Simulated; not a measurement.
# CoGe: magnetic states, part 2 of 3

Aim, for CoGe: find which magnetic order is lowest.

unnamed code; DFT PBE, scalar-relativistic, plane waves, PAW for the base; runs at other levels say so in their headings and inputs.

### 3 Magnetic start with HSE06: ferromagnetic, doubled cell

The input, input.yaml:

```yaml
crystal:
  lattice:
    - [2.871411092, 0.0, 0.0]
    - [0.0, 2.871411092, 0.0]
    - [0.0, 0.0, 6.011279595]
  atoms:
    - { symbol: Co, position: [1.0, 0.0, 0.0], spin: 2.0 }
    - { symbol: Ge, position: [0.5, 0.5, 0.25] }
    - { symbol: Co, position: [1.0, 0.0, 0.5], spin: 2.0 }
    - { symbol: Ge, position: [0.5, 0.5, 0.75] }
basis:
  ecutwfc: 420
kpoints:
  mp_grid: { grid: [6, 6, 4] }
hamiltonian:
  xc: hse06
scf:
  occupations: { method: gaussian, width: 0.05 }
  lower_state_search: "off"
output:
  forces: true
  stress: true
  eigenvalues: true
  populations: true
  write_density: true
  write_potential: true
  elf: true
  volumetric_format: npy
magnetization:
  spin_polarized: true
```

Started as:

```
> dft run input.yaml --threads 1 --pin off --max-ram 2560MiB --backend cpu --events-out ev --progress --plain --runs-dir out
```

What it wrote:

```text
Warning: output.stress: scf.convergence.dr2_threshold = 1e-7 eV (the SCF's general default) is looser than the 4e-10 eV advised for a printed stress (1e-10 eV for each atom of the cell: 4). What an SCF threshold leaves in a stress goes as its square root, and in the free energy as the threshold itself, and one threshold admits the most on a small cell: of the crystals measured, under no hybrid functional and no lock of the moments, on runs that ended without the residual-converged pass, on stresses that held no estimate of that error, the worst erred by over 100 MPa in a component at 1e-7 eV an atom and by under 5 at 1e-10. Set scf.convergence.dr2_threshold to 4e-10 eV or tighter. The threshold is an SCF's pass mark: one that does not reach it within its budget of iterations ends unconverged, or closes short of it on a stop that the run arms, and scf.convergence.dr2_threshold's page says what that costs each kind of run
Warning: output.stress: scf.exx.energy_threshold = 1e-6 eV is looser than the 4e-8 eV advised for a stress under a hybrid functional (1e-8 eV for each atom of the cell: 4). Every SCF of the exchange loop can meet its threshold on dr2 while the loop round them stops early: no threshold on dr2 bounds what that leaves in the stress. Set scf.exx.energy_threshold to 4e-8 eV or tighter. The threshold is the loop's pass mark: a loop that does not reach it within its budget of cycles ends unconverged, and scf.exx.energy_threshold's page has the law
Warning: RAYON_NUM_THREADS=1 ignored (pool sized by the plan → 1); use --threads N
Engine: dft, x86_64-unknown-linux-gnu
Pseudopotentials: kind: paw
Pseudopotential: Co, paw, valence charge 17, recommended cutoff 420 eV (normal), Co.paw
Pseudopotential: Ge, paw, valence charge 14, recommended cutoff 420 eV (normal), Ge.paw
Functional definition: HSE06
  parameter a = 0.25
  parameter omega = 0.11/bohr
  exchange = pbe_x - a*pbe_x_sr(omega) + a*exact_x_sr(omega)
  correlation = pbe_c
Crystal: 4 atoms, lattice volume = 49.563 Å³
Basis set: ecut = 420 eV, 961 PW (Γ), exchange–correlation on 40×40×90 points (8 copies of the dense FFT grid, shifted against one another)
Bands: 40, of which v1, the nominal top of the filled ones, is band 31 counted from 1 (30 counted from 0)
Symmetry: 32 space group operations
Space group: P4/mmm (ITA 123), of the structure as read, at distance tolerance 3.7e-5 Å
Magnetic group: BNS 123.339 (UNI 999), of the structure as read, at distance tolerance 3.7e-5 Å
k-points: 30 of 144
Non-local potential: Co, projectors of the file, l = 0: 3, l = 1: 2, l = 2: 3, l = 3: 1
Non-local potential: Ge, projectors of the file, l = 0: 2, l = 1: 2, l = 2: 3, l = 3: 1
PAW form: soft (Blöchl's): semilocal exchange-correlation on the pseudo side does not see the compensation charge
PAW frozen core: Co, regenerated for the run's functional, and the local potential with it (the file was generated under x = pbe(κ = 0.804, μ = 0.2195149727645171), c = pbe(β = 0.06672455060314922))
PAW frozen core: Ge, regenerated for the run's functional, and the local potential with it (the file was generated under x = pbe(κ = 0.804, μ = 0.2195149727645171), c = pbe(β = 0.06672455060314922))
PAW one-centre angular grid: Co, 590 points (default); XC on 64 Gauss nodes
PAW one-centre angular grid: Ge, 590 points (default); XC on 64 Gauss nodes
Initial density: superposition of atomic densities (chi_scale 0.1, normalization cell)
Starting moments: Σ|m| = 4 μB on 2 of 4 sites
Initial wavefunctions: pseudopotential atomic-orbital guess
Functional: x = pbe(κ = 0.804, μ = 0.2195149727645171), c = pbe(β = 0.06672455060314922), warm-up for x = pbe(κ = 0.804, μ = 0.2195149727645171) + 0.25 (exact − pbe) at short range (hse, ω = 0.20786987370883472 Å⁻¹), c = pbe(β = 0.06672455060314922); HSE06 as pw.x's `hse` composes it (authors' and Libxc's form: `xc: wpbeh`)
iter 1 solved again at ethr=1.62e-2 eV; its pass at ethr=1.00e-1 eV (dr2=1.00e1 eV) is discarded
SCF iter   1: F=—  HF=-18843.114773 eV  |F-HF|=—  |Δ(HF+E_count)|=         —  Δρ=1.60e-1 (↑3.44e-2 ↓1.60e-1)  dr2=1.02e1  dr2_m=3.62e0  M=1.528 μB ∫|m|=1.801 μB  β_m=0.30  ethr=1.62e-2  ⟨swp⟩=2.1  Hψ=11204  notcnv=0
preconditioner: auto → Kerker (q_TF=auto, 2.832 Å⁻¹)  [metal: Δε(μ)=0.070 eV  Ē_g=17.578 eV  σ=0.050 eV  W_gap=0.50  n_scr=16 (ndim 8)  ℏωp=35.8 eV  f_vac=0.000  D(μ)=2.90/eV (n_scr^D=30)]
spin=Collinear: Kerker preconditioning applied to the charge; magnetization (m = ρ↑ − ρ↓) channel mixes plain (no charge-response kernel on spin).
iter 2 solved again at ethr=1.21e-3 eV; its pass at ethr=1.62e-2 eV (dr2=7.48e-1 eV) is discarded
SCF iter   2: F=—  HF=-18842.387807 eV  |F-HF|=—  |Δ(HF+E_count)|=   7.27e-1  Δρ=7.20e-2 (↑7.20e-2 ↓3.56e-2)  dr2=7.91e-1  dr2_m=1.05e0  M=1.843 μB ∫|m|=2.157 μB  β_m=0.30  ethr=1.21e-3  ⟨swp⟩=3.2  Hψ=10085  notcnv=0  defer=9
SCF iter   3: F=—  HF=-18842.336297 eV  |F-HF|=—  |Δ(HF+E_count)|=   5.15e-2  Δρ=4.49e-2 (↑4.13e-2 ↓4.49e-2)  dr2=5.51e-1  dr2_m=7.52e-1  M=1.761 μB ∫|m|=1.969 μB  β_m=0.30  ethr=1.21e-3  ⟨swp⟩=3.1  Hψ=5298  notcnv=0  defer=6
SCF iter   4: F=—  HF=-18842.250963 eV  |F-HF|=—  |Δ(HF+E_count)|=   8.53e-2  Δρ=3.30e-2 (↑3.30e-2 ↓1.77e-2)  dr2=1.33e-1  dr2_m=2.82e-1  M=1.795 μB ∫|m|=2.082 μB  β_m=0.30  ethr=8.88e-4  ⟨swp⟩=3.4  Hψ=6049  notcnv=0  defer=11
SCF iter   5: F=—  HF=-18842.277581 eV  |F-HF|=—  |Δ(HF+E_count)|=   2.66e-2  Δρ=2.49e-2 (↑2.49e-2 ↓1.65e-2)  dr2=3.55e-2  dr2_m=1.93e-1  M=1.751 μB ∫|m|=2.010 μB  β_m=0.30  ethr=2.15e-4  ⟨swp⟩=2.2  Hψ=4784  notcnv=0  defer=5
SCF iter   6: F=—  HF=-18842.294356 eV  |F-HF|=—  |Δ(HF+E_count)|=   1.68e-2  Δρ=1.62e-2 (↑1.62e-2 ↓1.61e-2)  dr2=1.10e-3  dr2_m=1.18e-1  M=1.739 μB ∫|m|=1.963 μB  β_m=0.30  ethr=5.73e-5  ⟨swp⟩=3.1  Hψ=4893  notcnv=0  defer=6
Mixer restart at iter 6: flushing history
spin-set hold released at iteration 6 (site moments contracting): the magnetisation degrees of freedom join the quasi-Newton model from the next iteration; the mixer history was flushed
SCF iter   7: F=—  HF=-18842.306850 eV  |F-HF|=—  |Δ(HF+E_count)|=   1.25e-2  Δρ=1.38e-2 (↑1.23e-2 ↓1.38e-2)  dr2=5.57e-4  dr2_m=7.76e-2  M=1.720 μB ∫|m|=1.923 μB  β_m=0.55  ethr=1.77e-6  ⟨swp⟩=3.5  Hψ=6056  notcnv=0  defer=6
[... 10 lines left out ...]
SCF 1 converged in 17 iterations: F = -18842.329729 eV  dr2 = 1.55e-10
Initial density: handed on by an earlier stage of this run
Starting moments: Σ|m| = 4 μB on 2 of 4 sites; this step starts from the density that it was given
Initial wavefunctions: those handed on with the density
Functional: x = pbe(κ = 0.804, μ = 0.2195149727645171) + 0.25 (exact − pbe) at short range (hse, ω = 0.20786987370883472 Å⁻¹), c = pbe(β = 0.06672455060314922); HSE06 as pw.x's `hse` composes it (authors' and Libxc's form: `xc: wpbeh`)
Exchange kernel: α = 0.2500, screened, ω = 0.2079 Å⁻¹, Wigner–Seitz truncation, v(0) = 1042.3915 eV·Å³, q-mesh 6×6×4, nearest image of the exchange supercell L = 17.23 Å, pair-density grid 15×15×30, without the augmentation charges, whose exchange is taken in its separable form by FFT convolution over the k-point mesh (sized by the pseudopotential files, 20×20×45 at the most), smooth part of the exact exchange by density-matrix convolution
Frozen-core exchange: fock
[... 3 lines left out ...]
preconditioner: auto → Kerker (q_TF=auto, 2.832 Å⁻¹)  [metal: Δε(μ)=0.015 eV  Ē_g=20.919 eV  σ=0.050 eV  W_gap=0.17  n_scr=16 (ndim 8)  ℏωp=35.8 eV  f_vac=0.000  D(μ)=2.13/eV (n_scr^D=16)]
spin=Collinear: Kerker preconditioning applied to the charge; magnetization (m = ρ↑ − ρ↓) channel mixes plain (no charge-response kernel on spin).
[... 17 lines left out ...]
SCF 2 stopped early in 18 iterations: F = -18839.505347 eV  dr2 = 1.04e-5
hybrid outer 1: dexx = +5.662e-1 eV, tail = 1.62e-3 eV
Exchange kernel: α = 0.2500, screened, ω = 0.2079 Å⁻¹, Wigner–Seitz truncation, v(0) = 1042.3915 eV·Å³, q-mesh 6×6×4, nearest image of the exchange supercell L = 17.23 Å, pair-density grid 15×15×30, without the augmentation charges, whose exchange is taken in its separable form by FFT convolution over the k-point mesh (sized by the pseudopotential files, 20×20×45 at the most), smooth part of the exact exchange by density-matrix convolution
Frozen-core exchange: fock
[... 1 line left out ...]
preconditioner: auto → none  [insulator: Δε(μ)=0.144 eV  Ē_g=21.006 eV  σ=0.050 eV  W_gap=0.82  n_scr=16 (ndim 8)  ℏωp=35.8 eV  f_vac=0.000  D(μ)=0.32/eV (n_scr^D=2)]
[... 9 lines left out ...]
Mixer restart at iter 10: flushing history
SCF iter  11: F=—  HF=-18839.505246 eV  |F-HF|=—  |Δ(HF+E_count)|=   1.29e-8  Δρ=6.54e-6 (↑1.00e-6 ↓6.54e-6)  dr2=7.07e-9  dr2_m=5.95e-9  M=1.944 μB ∫|m|=2.871 μB  β_m=0.91  ethr=2.23e-12 (applied; sched 1.00e-12)  ⟨swp⟩=4.3  Hψ=6870  notcnv=0
SCF iter  12: F=—  HF=-18839.505246 eV  |F-HF|=—  |Δ(HF+E_count)|=  9.02e-10  Δρ=4.16e-6 (↑2.34e-6 ↓4.16e-6)  dr2=1.36e-8  dr2_m=9.73e-10  M=1.944 μB ∫|m|=2.871 μB  β_m=0.95  ethr=2.13e-12 (applied; sched 1.00e-12)  ⟨swp⟩=4.3  Hψ=6557  notcnv=0
SCF iter  13: F=—  HF=-18839.505246 eV  |F-HF|=—  |Δ(HF+E_count)|=   2.66e-8  Δρ=1.07e-5 (↑1.07e-5 ↓1.07e-5)  dr2=1.58e-7  dr2_m=1.64e-10  M=1.944 μB ∫|m|=2.871 μB  β_m=0.59  ethr=2.45e-12 (applied; sched 1.00e-12)  ⟨swp⟩=4.5  Hψ=7308  notcnv=0  recentre
SCF iter  14: F=-18839.505246 eV  HF=-18839.505246 eV  |F-HF|=1.82e-10  |Δ(HF+E_count)|=   3.16e-8  Δρ=1.08e-6 (↑3.53e-7 ↓1.08e-6)  dr2=3.91e-10  dr2_m=1.94e-10  M=1.944 μB ∫|m|=2.871 μB  ethr=2.28e-12 (applied; sched 1.00e-12)  ⟨swp⟩=4.4  Hψ=7012  notcnv=0
SCF 3 converged in 14 iterations: F = -18839.505246 eV  dr2 = 3.91e-10
  Residual-converged pass: ⟨swp⟩=1.7  Hψ=2504  notcnv=0  max |occ|·‖R‖ = 2.4e-6 eV (tolerance 2.4e-6 eV)  dr2=3.91e-10  dr2_m=1.94e-10  dr2_onsite=2.19e-10  max |Δocc| = 1.3e-13
hybrid outer 2: dexx = +2.479e-5 eV, tail = 1.23e-6 eV, Δε = 2.25e-2 eV (about 1.39e-3 eV left of the loop's levels)
Exchange kernel: α = 0.2500, screened, ω = 0.2079 Å⁻¹, Wigner–Seitz truncation, v(0) = 1042.3915 eV·Å³, q-mesh 6×6×4, nearest image of the exchange supercell L = 17.23 Å, pair-density grid 15×15×30, without the augmentation charges, whose exchange is taken in its separable form by FFT convolution over the k-point mesh (sized by the pseudopotential files, 20×20×45 at the most), smooth part of the exact exchange by density-matrix convolution
Frozen-core exchange: fock
SCF iter   1: F=—  HF=-18839.505246 eV  |F-HF|=—  |Δ(HF+E_count)|=         —  Δρ=2.17e-5 (↑2.17e-5 ↓1.92e-5)  dr2=3.53e-8  dr2_m=1.82e-7  M=1.944 μB ∫|m|=2.872 μB  β_m=0.30  ethr=9.95e-9  ⟨swp⟩=3.6  Hψ=5046  notcnv=0
preconditioner: auto → none  [insulator: Δε(μ)=0.141 eV  Ē_g=21.005 eV  σ=0.050 eV  W_gap=0.82  n_scr=16 (ndim 8)  ℏωp=35.8 eV  f_vac=0.000  D(μ)=0.32/eV (n_scr^D=2)]
SCF iter   2: F=—  HF=-18839.505246 eV  |F-HF|=—  |Δ(HF+E_count)|=   1.01e-7  Δρ=2.05e-5 (↑1.65e-5 ↓2.05e-5)  dr2=2.61e-8  dr2_m=1.51e-7  M=1.944 μB ∫|m|=2.872 μB  β_m=0.65  ethr=1.59e-11  ⟨swp⟩=4.1  Hψ=6933  notcnv=0  defer=1
SCF iter   3: F=—  HF=-18839.505246 eV  |F-HF|=—  |Δ(HF+E_count)|=   1.47e-7  Δρ=2.72e-5 (↑2.72e-5 ↓9.04e-6)  dr2=4.38e-7  dr2_m=3.94e-8  M=1.944 μB ∫|m|=2.872 μB  β_m=0.59  ethr=1.19e-11  ⟨swp⟩=4.4  Hψ=6617  notcnv=0  defer=1
SCF iter   4: F=—  HF=-18839.505246 eV  |F-HF|=—  |Δ(HF+E_count)|=   8.43e-8  Δρ=4.95e-6 (↑4.95e-6 ↓3.33e-6)  dr2=1.99e-8  dr2_m=2.35e-9  M=1.944 μB ∫|m|=2.873 μB  β_m=0.49  ethr=1.19e-11  ⟨swp⟩=4.5  Hψ=7415  notcnv=0  defer=1
SCF iter   5: F=-18839.505246 eV  HF=-18839.505246 eV  |F-HF|=4.73e-11  |Δ(HF+E_count)|=   4.44e-9  Δρ=1.76e-6 (↑1.53e-6 ↓1.76e-6)  dr2=1.55e-9  dr2_m=6.69e-10  M=1.944 μB ∫|m|=2.873 μB  ethr=1.19e-11  ⟨swp⟩=3.3  Hψ=4946  notcnv=0  defer=1
SCF 4 converged in 5 iterations: F = -18839.505246 eV  dr2 = 1.55e-9
  Residual-converged pass: ⟨swp⟩=2.2  Hψ=3969  notcnv=0  max |occ|·‖R‖ = 2.4e-6 eV (tolerance 2.4e-6 eV)  dr2=1.55e-9  dr2_m=6.74e-10  dr2_onsite=5.50e-9  max |Δocc| = 1.6e-12
hybrid outer 3: dexx = +3.329e-7 eV, tail = 1.73e-8 eV, Δε = 1.44e-3 eV (about 2.88e-4 eV left of the loop's levels), ΔF = 2.27e-28 eV/Å (tail 1.15e-28)
this state was not tested for a lower state beside it, because the functional holds exact exchange (a hybrid, or Hartree-Fock), whose exchange loop this test does not read (fock_operator); the stability check (scf.self_checks: high) cannot read this state: a pseudopotential is PAW: the check reads norm-conserving sets alone
hybrid SCF converged: 3 outer / 37 inner (+17 warm-up), last move |dexx| = 3.33e-7 eV, tail = 1.73e-8 eV
Magnetization: 1.9443 μB (31.9722 up, 30.0278 down)
Absolute magnetization: 2.8743 μB (∫|ρ↑−ρ↓|, with the PAW one-centre terms)
Spin contamination: 0.2450 ħ² per cell (⟨S²⟩ above its minimum at these occupations)
Per-site moments (μB) at R_I (Å): [(1.1906222903596242, 1.0419988807744562), (-0.043853536451163966, 1.0419988807744562), (1.1906222903596242, 1.041998880774456), (-0.04385353645116384, 1.041998880774456)]
Free energy (F): -18839.505246 eV
Frozen-core exchange: fock
Harris-Foulkes:  -18839.505246 eV  (|F-HF|=4.73e-11)
Internal energy: -18839.504841 eV  (E = F + TS)
E sigma→0 (E₀):  -18839.505043 eV
Entropy (-TS):   -0.000405 eV (-0.101 meV/atom)
Fermi energy:    17.464607 eV
--- Per-component energies (eV) ---
  E_band       = -768.128838
  E_kinetic    = 1136.657520
  E_local      = -9706.269506  (includes V_loc(G=0)·N_el)
  E_nonlocal   = 1770.057414
  E_hartree    = 4198.746425
  E_xc         = -375.523308
  E_vxc        = -429.024241  (∫ρ·V_xc dr)
  E_exx        = -277.989023  (= α·E_x^exact, valence–valence)
  E_paw        = -6902.476067  (= ΣΔE_a)
  E_vpaw       = -1381.068871  (= ΣTr[D̂ρ^β])
  E_aug_tail   = 0.000791  (compensation charges beyond the density's cutoff)
  E_ewald      = -8681.557723
  E_core_change = -1.151363  (= ΣΔE_core)
  E_smearing   = -0.000405  (= −TS)
  E_closure    = -0.000002  (closes the sum)
  Σ components = -18839.505246   (vs F -18839.505246, Δ=3.64e-12)
--- Forces (eV/Å), atoms counted from 1 ---
  atom   1  Co     0.00000000    -0.00000000     0.00000000
  atom   2  Ge     0.00000000     0.00000000     0.00000000
  atom   3  Co    -0.00000000    -0.00000000     0.00000000
  atom   4  Ge     0.00000000     0.00000000     0.00000000
  max |Σ_I F_I| component: 3.79e-29 eV/Å
--- Stress (GPa, compression-positive) ---
       -1.157257      -0.000000       0.000000
       -0.000000      -1.157257       0.000000
        0.000000       0.000000      -6.926029
  P = ⅓ Tr σ = -3.0802 GPa (-30.802 kbar)
--- Band table (eV; the first three rows and the last of 60) ---
  k-point 0 ↑: bands = ["-84.2574", "-84.2562", "-46.1686", "-46.1469", "-45.9568", "-45.9568", "-45.9548", "-45.9548", "-11.1798", "-11.1714", "-11.1459", "-11.0624", "-11.0624", "-11.0601", "-11.0383", "-11.0383", "-11.0373", "-11.0329", "2.0149", "5.3352", "8.3240", "11.8625", "12.0528", "12.3017", "13.5646", "13.5646", "14.2312", "14.5361", "14.5361", "14.6951", "14.7025", "19.6441", "21.2742", "21.2742", "25.8001", "25.8001", "26.1238", "27.2273", "27.4641", "28.0422"]
  k-point 1 ↑: bands = ["-84.2572", "-84.2564", "-46.1654", "-46.1501", "-45.9565", "-45.9565", "-45.9551", "-45.9551", "-11.1786", "-11.1727", "-11.1333", "-11.0726", "-11.0589", "-11.0589", "-11.0418", "-11.0418", "-11.0366", "-11.0336", "2.2973", "4.3862", "9.5816", "11.7922", "12.0881", "12.2640", "13.6823", "13.6823", "14.3618", "14.3618", "14.3751", "14.6960", "14.7013", "17.8111", "21.7493", "21.7493", "24.6721", "24.6721", "27.2539", "27.4192", "27.9615", "28.6967"]
  k-point 2 ↑: bands = ["-84.2569", "-84.2569", "-46.1579", "-46.1579", "-45.9560", "-45.9560", "-45.9560", "-45.9560", "-11.1756", "-11.1756", "-11.1029", "-11.1029", "-11.0504", "-11.0504", "-11.0504", "-11.0504", "-11.0351", "-11.0351", "3.1248", "3.1248", "11.2259", "11.2259", "12.1748", "12.1748", "13.9949", "13.9949", "13.9949", "13.9949", "14.6985", "14.6985", "15.3706", "15.3706", "23.0019", "23.0019", "23.0019", "23.0019", "27.3274", "27.3274", "28.4226", "28.4226"]
  k-point 29 ↓: bands = ["-82.3423", "-82.3423", "-44.0216", "-44.0216", "-43.9992", "-43.9992", "-43.9992", "-43.9992", "-11.1589", "-11.1589", "-11.1182", "-11.1182", "-11.1182", "-11.1182", "-11.0424", "-11.0424", "-10.9902", "-10.9902", "9.1218", "9.1218", "11.5568", "11.5568", "11.5568", "11.5568", "16.2329", "16.2329", "16.5839", "16.5839", "16.5839", "16.5839", "16.6839", "16.6839", "19.3168", "19.3168", "21.3678", "21.3678", "22.3911", "22.3911", "25.7125", "25.7125"]
--- Löwdin populations: 4 sites ---
  site symbol       q [e]    m [muB]
     0     Co     16.5548     1.1198
     1     Ge     14.2186    -0.0608
     2     Co     16.5548     1.1198
     3     Ge     14.2186    -0.0608
  spilling = 0.007310 (of n_electrons = 62.000000)
```

Run time: 98 s. Hardware: 1 thread of AMD EPYC 9R45 (Zen 5), shared host; peak memory 1.9 GiB.

By site:

```tsv
atom	moment in the atom's sphere (μB)	Löwdin electrons
Co1	1.19	16.55
Ge2	-0.04	14.22
Co3	1.19	16.55
Ge4	-0.04	14.22
```

The Löwdin counts miss 0.45 of the 62 electrons, which the atomic orbitals do not span, so they are no charges.

Density in a lattice plane of the grid's cell (edges 2.87 and 6.01 Å, at 0.000 of the third edge), which holds Co.

Values in e/Å³, 12 rows by 6 columns:
```
 8.32  2.42  0.34  0.23  0.34  2.42
 0.41  0.31  0.25  0.24  0.25  0.31
 0.20  0.22  0.24  0.21  0.24  0.22
 0.40  0.32  0.25  0.24  0.25  0.32
 7.19  2.26  0.34  0.23  0.34  2.26
52.09  8.99  0.45  0.24  0.45  8.99
 7.19  2.26  0.34  0.23  0.34  2.26
 0.40  0.32  0.25  0.24  0.25  0.32
 0.20  0.22  0.24  0.21  0.24  0.22
 0.41  0.31  0.25  0.24  0.25  0.31
 8.32  2.42  0.34  0.23  0.34  2.42
57.22  9.61  0.46  0.23  0.46  9.61
```
Columns run along the first of these edges and rows up along the second, over one cell in 6 and 12 even steps from the bottom left corner. Atoms in the plane (fractional): Co at (0.00, 0.00), Co at (0.00, 0.50).

ELF in the same plane.

Ten even steps from ' ' (0.12) to '@' (0.98):
```
%%##==..  ..::..  ..==##
--::..    ..::..    ..::
        ..::::::..      
  ....::::::::::::::....
::::::::::::::::::::::::
  ....::::::::::::::....
        ..::::::..      
--::..    ..::..    ..::
@@##==..  ..::..  ..==##
@@@@++..  ..::..  ..++@@
@@##==..  ..::..  ..==##
--::..    ..::..    ..::
        ..::::::..      
  ....::::::::::::::....
::::::::::::::::::::::::
  ....::::::::::::::....
        ..::::::..      
--::..    ..::..    ..::
%%##==..  ..::..  ..==##
@@@@++..  ..::..  ..++@@
```
Columns run along the first of these edges and rows up along the second, over one cell in 12 and 20 even steps from the bottom left corner. Atoms in the plane (fractional): Co at (0.00, 0.00), Co at (0.00, 0.50).

Both are smooth fields of the valence electrons: close to the nuclei they are not physical.

Spin density (up less down) in a lattice plane of the grid's cell (edges 2.87 and 6.01 Å, at 0.000 of the third edge), which holds Co.

Ten even steps from ' ' (-0.03 e/Å³) to '@' (5.41 e/Å³):
```
==::                  ::
..                      
                        
                        
                        
                        
                        
..                      
==::                  ::
@@++..              ..++
==::                  ::
..                      
                        
                        
                        
                        
                        
..                      
==::                  ::
@@++::              ::++
```
Columns run along the first of these edges and rows up along the second, over one cell in 12 and 20 even steps from the bottom left corner. Atoms in the plane (fractional): Co at (0.00, 0.00), Co at (0.00, 0.50).

This run gives -4709.8763 eV/atom at zero smearing, pressure -3.08 GPa and no gap on the mesh. Site moments in spheres: Co +1.19 (×2) μB; cell moment 1.94 μB. The log warns that the count of filled bands differs between k-points; that the state wasn't tested for a lower one.

(Continued in part 3 of 3.)
